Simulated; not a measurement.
# Ca3SbP: the cost of one run

Program: an electronic-structure code. Level of theory: DFT PBE, scalar-relativistic, plane waves, PAW. These are calculated values, not measurements.

1 further run of the same task is left out (it didn't finish).

## (1) The structure to begin with

Symmetry: Pm-3m, No. 221, cubic system. Conventional cell: a = 5.382 Å, b = 5.382 Å, c = 5.382 Å, α = 90.00°, β = 90.00°, γ = 90.00°. Ca (site symmetry 4/mmm) is surrounded by 2 P at 2.69 Å. Sb (site symmetry m-3m) has 12 Ca at 3.81 Å as nearest neighbours. P (site symmetry m-3m) has 6 Ca at 2.69 Å as nearest neighbours.

Coordinates:

```cif
data_structure
_symmetry_space_group_name_H-M 'P 1'
_symmetry_Int_Tables_number 1
_cell_length_a 5.3824
_cell_length_b 5.3824
_cell_length_c 5.3824
_cell_angle_alpha 90.000
_cell_angle_beta 90.000
_cell_angle_gamma 90.000
_cell_volume 155.93
loop_
_atom_site_label
_atom_site_type_symbol
_atom_site_fract_x
_atom_site_fract_y
_atom_site_fract_z
_atom_site_occupancy
Ca1 Ca 0.00000 0.50000 0.50000 1
Ca2 Ca 0.50000 0.00000 0.50000 1
Ca3 Ca 0.50000 0.50000 0.00000 1
Sb1 Sb 0.00000 0.00000 0.00000 1
P1 P 0.50000 0.50000 0.50000 1
```

It goes back to an entry of the Materials Project, which need not be the stable form.

This cell was relaxed beforehand with the same method: volume 31.19 Å³/atom, gap on the mesh 0.66 eV.

## (2) What is varied

The energy is mapped over a normal mode and a strain (zone-centre modes of the cell shown) (x along [1 0 0], y along [0 1 0], z along [0 0 1] of the conventional cell).

First coordinate, amplitude of mode 1 (34i cm⁻¹), largest displacement in the unstrained cell: 7 values from −0.27 Å. Second coordinate, equal normal strain along x and y: 7 values from −4.00 %.

Nothing else is relaxed (the pattern is fixed in fractional coordinates). Energies count from the relaxed high-symmetry cell. Points are written as (first, second).

The modes come from a phonon run on the reference cell, made beforehand.

The patterns, per unit of each coordinate (Å):

| atom | x1 | y1 | z1 |
| --- | --- | --- | --- |
| Ca1 | 0.252 | 0.000 | 0.000 |
| Ca2 | 1.000 | 0.000 | 0.000 |
| Ca3 | 1.000 | 0.000 | 0.000 |
| Sb4 | -0.769 | 0.000 | 0.000 |
| P5 | 0.110 | 0.000 | 0.000 |

## (3) Point (−0.18 Å, −4.00 %)

Input file input.yaml:

```yaml
crystal:
  lattice:
    - [5.1671460192, 0.0, 0.0]
    - [0.0, 5.1671460192, 0.0]
    - [0.0, 0.0, 5.38244377]
  atoms:
    - { symbol: Ca, position: [-0.0084404036, 0.5, 0.5] }
    - { symbol: Ca, position: [0.4665579414, 0.0, 0.5] }
    - { symbol: Ca, position: [0.4665579414, 0.5, 0.0] }
    - { symbol: Sb, position: [0.0257269527, 0.0, 0.0] }
    - { symbol: P, position: [0.4963305194, 0.5, 0.5] }
basis:
  ecutwfc: 420
kpoints:
  mp_grid: { grid: [6, 6, 6] }
hamiltonian:
  xc: pbe
  pseudopotentials: { kind: paw }
scf:
  occupations: { method: gaussian, width: 0.05 }
output:
  forces: true
  stress: true
  eigenvalues: true
  write_density: true
  write_potential: true
  elf: true
  volumetric_format: npy
```

Command:

```
dft run input.yaml --threads 1 --pin off --max-ram 2048MiB --backend cpu --events-out ev --progress --plain --runs-dir out
```

Q: Estimate wall time and peak memory on 1 thread of Arm Neoverse N1, shared host.

About 62 s, with a peak of 0.46 GiB.
